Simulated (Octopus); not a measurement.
**PBE (scalar, in the pseudopotentials, hscv_pbe potentials, box margin 3.5 angstrom, extra states 0, grid spacing 0.15 angstrom, mix field default) run of GeNH2Br (SMILES [NH2][Ge][Br])**

What is the vertical ionisation energy of GeNH2Br at PBE (scalar, in the pseudopotentials, hscv_pbe potentials, box margin 3.5 angstrom, extra states 0, grid spacing 0.15 angstrom, mix field default)? 

The calculation is run with Octopus 16.4.

6 further runs of the same task are left out: 6 set aside as unsound or not needed.

## 1. The molecule

The species is GeNH2Br (5 atoms), meant as a singlet with charge 0. As SMILES, `[NH2][Ge][Br]`. The coordinates come from a PBE0-D4/def2-TZVP relaxation. This is one conformer, not always the lowest.

Bond lengths: N1–Ge2 1.811 Å, Ge2–Br3 2.372 Å, N1–H4 1.009 Å, N1–H5 1.009 Å. Angles: N1–Ge2–Br3 96.0°, Ge2–N1–H4 124.7°, Ge2–N1–H5 122.0°, H4–N1–H5 113.4°.

## 2. Energy and forces at PBE (scalar, in the pseudopotentials, hscv_pbe potentials, box margin 3.5 angstrom, extra states 0, grid spacing 0.15 angstrom, mix field default)

geometry.xyz reads:

```xyz
5

N     -0.474280     0.352940    -0.416020
Ge    -0.377780    -1.129560     0.618780
Br     1.883920    -0.831060     1.268180
H      0.286220     0.998940    -0.565320
H     -1.318080     0.608740    -0.905620
```

Run with:

```sh
OMP_NUM_THREADS=1 octopus > gs.log
```

Log:

```text
Version                : 16.4
************************** Calculation Mode **************************
Input: [CalculationMode = gs]
Input: [SpinComponents = unpolarized]
******************************* Space ********************************
Octopus will run in 3 dimension(s).
Octopus will treat the system as periodic in 0 dimension(s).
Input: [AllElectronType = no]
Input: [PseudopotentialSet = hscv_pbe]
Reading Coordinates from geometry.xyz
****************************** Species *******************************
** Warning:
**   Eigenstate for l =  1 is not normalized
**   (abs(1 - norm) =     0.000015)
  Species 'N'
    type             : pseudopotential
    file format      : QSO
    valence charge   : 5.0
    atomic number    :   7
    form on file     : semilocal
    orbital origin   : from file
    lmax             : 1
    llocal           : 1
    projectors per l : 1
    total projectors : 1
    application form : kleinman-bylander
    orbitals         :  4
    bound orbitals   :  4
  Species 'Ge'
    type             : pseudopotential
    file format      : QSO
    valence charge   : 14.0
    atomic number    :  32
    form on file     : semilocal
    orbital origin   : from file
    lmax             : 2
    llocal           : 0
    projectors per l : 1
    total projectors : 2
    application form : kleinman-bylander
    orbitals         :  9
    bound orbitals   :  9
** Warning:
**   Eigenstate for l =  2 is not normalized
**   (abs(1 - norm) =     0.037018)
  Species 'Br'
    type             : pseudopotential
    file format      : QSO
    valence charge   : 7.0
    atomic number    :  35
    form on file     : semilocal
    orbital origin   : from file
    lmax             : 2
    llocal           : 2
    projectors per l : 1
    total projectors : 2
    application form : kleinman-bylander
    orbitals         :  2
    bound orbitals   :  2
  Species 'H'
    type             : pseudopotential
    file format      : QSO
    valence charge   : 1.0
    atomic number    :   1
    form on file     : semilocal
    orbital origin   : from file
    lmax             : 0
    llocal           : 0
    projectors per l : 1
    total projectors : 0
    application form : local
    orbitals         :  1
    bound orbitals   :  1
***************************** Symmetries *****************************
Symmetry elements :
Symmetry group    : C1
Input: [CurvMethod = curv_affine]
Input: [DerivativesStencil = stencil_star]
Input: [SmearingFunction = semiconducting]
Input: [SymmetrizeDensity = no]
******************************* States *******************************
Total electronic charge  =       28.000
Number of states         =       14
States block-size        =        4
************************** Parallelization ***************************
Info: Octopus will run in *serial*
******************************** Grid ********************************
Simulation Box:
  Type = minimum
  Radius  [A] =   3.500
Main mesh:
  Spacing [A] = ( 0.150, 0.150, 0.150)    volume/point [A^3] =      0.00337
  # inner mesh =     115403
  # total mesh =     160906
  Grid Cutoff [eV] =  1671.245006    Grid Cutoff [Ry] =   122.834253
Input: [StatesPack = yes]
Input: [StatesOrthogonalization = cholesky_serial]
Info: the XCFunctional has been selected to match the pseudopotentials
      used in the calculation.
**************************** Theory Level ****************************
Input: [TheoryLevel = kohn_sham]
Exchange-correlation:
  Exchange
    Perdew, Burke & Ernzerhof (GGA)
  Correlation
    Perdew, Burke & Ernzerhof (GGA)
****************************** Hartree *******************************
Input: [DressedOrbitals = no]
The chosen Poisson solver is 'interpolating scaling functions'
Input: [FilterPotentials = filter_TS]
Info: Pseudopotential for N
  Radii for localized parts:
    local part     =  1.4 A
    non-local part =  0.8 A
    orbitals       =  4.2 A
Info: Pseudopotential for Ge
  Radii for localized parts:
    local part     =  1.5 A
    non-local part =  1.4 A
    orbitals       =  5.9 A
Info: Pseudopotential for Br
  Radii for localized parts:
    local part     =  1.3 A
    non-local part =  1.1 A
    orbitals       =  4.5 A
Info: Pseudopotential for H
  Radii for localized parts:
    local part     =  1.0 A
    non-local part =  0.0 A
    orbitals       =  4.6 A
Input: [RelativisticCorrection = non_relativistic]
Input: [DFTULevel = dft_u_none]
Input: [MagneticConstrain = 0]
****************** Approximate memory requirements *******************
Mesh
  global  :       1.2 MiB
  local   :       4.9 MiB
  total   :       6.1 MiB
States
  real    :      17.2 MiB (par_kpoints + par_states + par_domains)
  complex :      34.4 MiB (par_kpoints + par_states + par_domains)
Info: Generating external potential
      done.
Input: [InteractionTiming = timing_exact]
Info: Octopus initialization completed.
Info: Starting calculation mode.
Info: Allocating ground state wave-functions
      Block       1 contains       4 states:       1 -       4
      Block       2 contains       4 states:       5 -       8
      Block       3 contains       4 states:       9 -      12
      Block       4 contains       2 states:      13 -      14
Info: Ground-state allocation done.
Info: Could not find 'restart/gs' directory for restart.
Info: No restart information will be read.
** Warning:
**   Unable to read wavefunctions.
**   Starting from scratch!
**************************** Eigensolver *****************************
Input: [Eigensolver = cg]
Input: [Preconditioner = pre_filter]
Input: [PreconditionerFilterFactor = 0.5000]
Input: [SubspaceDiagonalization = standard]
Input: [MixField = potential] (what to mix during SCF cycles)
Input: [MixingScheme = broyden]
Info: Mixing uses    4 steps and restarts after   20 steps.
Input: [LCAOStart = lcao_states]
Input: [LCAOScaleFactor = 1.000]
Input: [LCAOMaximumOrbitalRadius = 10.58 A]
Info: Double-precision storage for     3 extra orbitals will be allocated.
Info: Unnormalized total charge =     22.984655
Info: Renormalized total charge =     28.000000
Info: Setting up Hamiltonian.
Info: Performing initial LCAO calculation with     17 orbitals.
Info: Getting Hamiltonian matrix elements.
Eigenvalues [eV]
 #st  Spin   Eigenvalue      Occupation
   1   --   -51.708029       2.000000
   2   --    -7.715106       2.000000
   3   --    -2.622994       2.000000
   4   --     4.973426       2.000000
   5   --     5.819507       2.000000
   6   --    11.604626       2.000000
   7   --    11.685340       2.000000
   8   --    15.365623       2.000000
   9   --    15.930561       2.000000
  10   --    19.446181       2.000000
  11   --    25.199694       2.000000
  12   --    26.355860       2.000000
  13   --    27.946762       2.000000
  14   --    28.604410       2.000000
Info: Ground-state restart information will be written to 'restart/gs'.
Info: SCF using real wavefunctions.
Info: Starting SCF iteration.
*********************** SCF CYCLE ITER #    1 ************************
 etot  = -2.40333083E+03 abs_ev   =  7.68E+02 rel_ev   =  1.52E+00
 ediff =        8.83E+01 abs_dens =  4.76E+01 rel_dens =  1.70E+00
Converged eigenvectors: 0
#  State  Eigenvalue [eV]  Occupation    Error
      1      -52.678773    2.000000   ( 8.3E-02)
      2      -37.227104    2.000000   ( 1.6E-01)
      3      -37.155872    2.000000   ( 7.5E-02)
      4      -35.528150    2.000000   ( 2.9E-01)
      5      -15.661667    2.000000   ( 2.1E-01)
      6      -15.534007    2.000000   ( 1.2E-01)
      7      -15.250259    2.000000   ( 3.3E-01)
      8      -14.842093    2.000000   ( 1.6E-01)
      9      -11.477046    2.000000   ( 1.0E+00)
     10      -10.364785    2.000000   ( 3.7E-01)
     11       -6.115309    2.000000   ( 6.9E-01)
     12       -3.686409    2.000000   ( 6.7E-01)
     13       -0.327835    2.000000   ( 5.1E-01)
     14        2.706035    2.000000   ( 6.8E-01)
                                                                     ^
*********************** SCF CYCLE ITER #    2 ************************
 etot  = -4.62765167E+03 abs_ev   =  6.33E+02 rel_ev   =  5.56E-01
 ediff =        8.17E+01 abs_dens =  5.17E+01 rel_dens =  1.85E+00
Converged eigenvectors: 0
#  State  Eigenvalue [eV]  Occupation    Error
      1      -68.272856    2.000000   ( 1.9E-01)
      2      -67.557751    2.000000   ( 5.7E-01)
      3      -66.866188    2.000000   ( 2.5E-01)
      4      -66.731225    2.000000   ( 1.9E-01)
      5      -66.430456    2.000000   ( 2.8E-01)
      6      -43.262018    2.000000   ( 7.4E-01)
      7      -35.364479    2.000000   ( 5.6E-01)
      8      -32.598805    2.000000   ( 4.2E-01)
      9      -28.554906    2.000000   ( 3.5E-01)
     10      -27.932350    2.000000   ( 3.7E-01)
     11      -21.428422    2.000000   ( 4.5E-01)
     12      -20.635802    2.000000   ( 3.9E-01)
     13      -16.345024    2.000000   ( 4.2E-01)
     14       -7.671797    2.000000   ( 2.6E-01)
                                                                     ^
[eigenvalue tables of the cycles between left out]
*********************** SCF CYCLE ITER #    3 ************************
 etot  = -3.69570405E+03 abs_ev   =  3.81E+02 rel_ev   =  5.03E-01
 ediff =        3.42E+01 abs_dens =  8.09E+00 rel_dens =  2.89E-01
*********************** SCF CYCLE ITER #    4 ************************
 etot  = -3.39592430E+03 abs_ev   =  5.38E+01 rel_ev   =  7.64E-02
 ediff =        1.10E+01 abs_dens =  5.21E+00 rel_dens =  1.86E-01
*********************** SCF CYCLE ITER #    5 ************************
 etot  = -3.41373138E+03 abs_ev   =  7.20E+00 rel_ev   =  1.01E-02
 ediff =        6.54E-01 abs_dens =  5.05E-01 rel_dens =  1.80E-02
*********************** SCF CYCLE ITER #    6 ************************
 etot  = -3.38372699E+03 abs_ev   =  4.31E+00 rel_ev   =  6.10E-03
 ediff =        1.10E+00 abs_dens =  7.87E-01 rel_dens =  2.81E-02
*********************** SCF CYCLE ITER #    7 ************************
 etot  = -3.74673228E+03 abs_ev   =  3.02E+01 rel_ev   =  4.47E-02
 ediff =        1.33E+01 abs_dens =  1.22E+01 rel_dens =  4.35E-01
*********************** SCF CYCLE ITER #    8 ************************
 etot  = -3.58393469E+03 abs_ev   =  5.59E+01 rel_ev   =  9.01E-02
 ediff =        5.98E+00 abs_dens =  3.10E+00 rel_dens =  1.11E-01
*********************** SCF CYCLE ITER #    9 ************************
 etot  = -2.95639994E+03 abs_ev   =  1.33E+02 rel_ev   =  2.71E-01
 ediff =        2.31E+01 abs_dens =  1.10E+01 rel_dens =  3.92E-01
*********************** SCF CYCLE ITER #   10 ************************
 etot  = -2.99696118E+03 abs_ev   =  1.22E+01 rel_ev   =  2.44E-02
 ediff =        1.49E+00 abs_dens =  3.16E+00 rel_dens =  1.13E-01
*********************** SCF CYCLE ITER #   11 ************************
 etot  = -2.96433834E+03 abs_ev   =  1.79E+01 rel_ev   =  3.72E-02
 ediff =        1.20E+00 abs_dens =  5.50E-01 rel_dens =  1.96E-02
*********************** SCF CYCLE ITER #   12 ************************
 etot  = -2.97713087E+03 abs_ev   =  4.55E+00 rel_ev   =  9.34E-03
 ediff =        4.70E-01 abs_dens =  4.94E-01 rel_dens =  1.76E-02
*********************** SCF CYCLE ITER #   13 ************************
 etot  = -2.99955268E+03 abs_ev   =  8.77E+00 rel_ev   =  1.77E-02
 ediff =        8.24E-01 abs_dens =  5.05E-01 rel_dens =  1.80E-02
*********************** SCF CYCLE ITER #   14 ************************
 etot  = -2.98957053E+03 abs_ev   =  4.75E+00 rel_ev   =  9.68E-03
 ediff =        3.67E-01 abs_dens =  1.23E-01 rel_dens =  4.38E-03
*********************** SCF CYCLE ITER #   15 ************************
 etot  = -2.98820252E+03 abs_ev   =  5.09E-01 rel_ev   =  1.04E-03
 ediff =        5.03E-02 abs_dens =  3.71E-02 rel_dens =  1.32E-03
*********************** SCF CYCLE ITER #   16 ************************
 etot  = -2.98886249E+03 abs_ev   =  4.23E-01 rel_ev   =  8.61E-04
 ediff =        2.43E-02 abs_dens =  2.45E-02 rel_dens =  8.76E-04
*********************** SCF CYCLE ITER #   17 ************************
 etot  = -2.98896195E+03 abs_ev   =  7.69E-02 rel_ev   =  1.57E-04
 ediff =        3.66E-03 abs_dens =  1.46E-02 rel_dens =  5.22E-04
*********************** SCF CYCLE ITER #   18 ************************
 etot  = -2.98890225E+03 abs_ev   =  3.62E-02 rel_ev   =  7.36E-05
 ediff =        2.19E-03 abs_dens =  4.89E-03 rel_dens =  1.75E-04
*********************** SCF CYCLE ITER #   19 ************************
 etot  = -2.98901778E+03 abs_ev   =  5.13E-02 rel_ev   =  1.05E-04
 ediff =        4.25E-03 abs_dens =  2.85E-03 rel_dens =  1.02E-04
*********************** SCF CYCLE ITER #   20 ************************
 etot  = -2.98902159E+03 abs_ev   =  2.13E-03 rel_ev   =  4.33E-06
 ediff =        1.40E-04 abs_dens =  7.79E-04 rel_dens =  2.78E-05
*********************** SCF CYCLE ITER #   21 ************************
 etot  = -2.98899690E+03 abs_ev   =  1.22E-02 rel_ev   =  2.48E-05
 ediff =        9.07E-04 abs_dens =  3.50E-04 rel_dens =  1.25E-05
*********************** SCF CYCLE ITER #   22 ************************
 etot  = -2.98899472E+03 abs_ev   =  6.59E-04 rel_ev   =  1.34E-06
 ediff =        8.02E-05 abs_dens =  7.79E-05 rel_dens =  2.78E-06
*********************** SCF CYCLE ITER #   23 ************************
 etot  = -2.98899457E+03 abs_ev   =  1.38E-05 rel_ev   =  2.82E-08
 ediff =        5.43E-06 abs_dens =  1.17E-04 rel_dens =  4.19E-06
*********************** SCF CYCLE ITER #   24 ************************
 etot  = -2.98899469E+03 abs_ev   =  3.22E-05 rel_ev   =  6.55E-08
 ediff =        4.50E-06 abs_dens =  1.70E-05 rel_dens =  6.07E-07
Converged eigenvectors: 0
#  State  Eigenvalue [eV]  Occupation    Error
      1      -29.499183    2.000000   ( 4.5E-07)
      2      -29.227712    2.000000   ( 2.8E-06)
      3      -28.495335    2.000000   ( 8.3E-07)
      4      -28.422027    2.000000   ( 2.2E-06)
      5      -28.300398    2.000000   ( 3.9E-06)
      6      -21.138706    2.000000   ( 4.5E-07)
      7      -19.092232    2.000000   ( 6.7E-07)
      8      -13.131956    2.000000   ( 5.3E-07)
      9      -12.521726    2.000000   ( 4.1E-07)
     10       -8.850400    2.000000   ( 5.5E-07)
     11       -7.370661    2.000000   ( 6.0E-07)
     12       -6.863846    2.000000   ( 6.7E-07)
     13       -6.489165    2.000000   ( 5.4E-07)
     14       -6.176834    2.000000   ( 4.9E-07)
                                                                     ^
*********************** SCF CYCLE ITER #   25 ************************
 etot  = -2.98899446E+03 abs_ev   =  6.50E-06 rel_ev   =  1.32E-08
 ediff =        8.69E-06 abs_dens =  2.15E-05 rel_dens =  7.66E-07
Converged eigenvectors: 0
#  State  Eigenvalue [eV]  Occupation    Error
      1      -29.499185    2.000000   ( 4.0E-07)
      2      -29.227715    2.000000   ( 2.5E-06)
      3      -28.495337    2.000000   ( 7.5E-07)
      4      -28.422030    2.000000   ( 1.9E-06)
      5      -28.300398    2.000000   ( 3.4E-06)
      6      -21.138691    2.000000   ( 5.4E-07)
      7      -19.092251    2.000000   ( 2.1E-07)
      8      -13.131944    2.000000   ( 4.4E-07)
      9      -12.521712    2.000000   ( 3.7E-07)
     10       -8.850401    2.000000   ( 5.3E-07)
     11       -7.370653    2.000000   ( 1.3E-06)
     12       -6.863855    2.000000   ( 9.9E-07)
     13       -6.489166    2.000000   ( 4.2E-07)
     14       -6.176839    2.000000   ( 3.3E-07)
                                                                     ^
Info: SCF converged in   25 iterations
** Warning:
**   Some of the states are not fully converged!
Info: Number of matrix-vector products:       5583
Octopus emitted 4 warnings.
```

Run time: 60 s. Hardware: 1 thread of Intel Xeon Platinum 8259CL at 2.50GHz (Skylake/Cascade Lake), shared host; peak memory 0.13 GiB.

(Continued in part 2 of 2.)
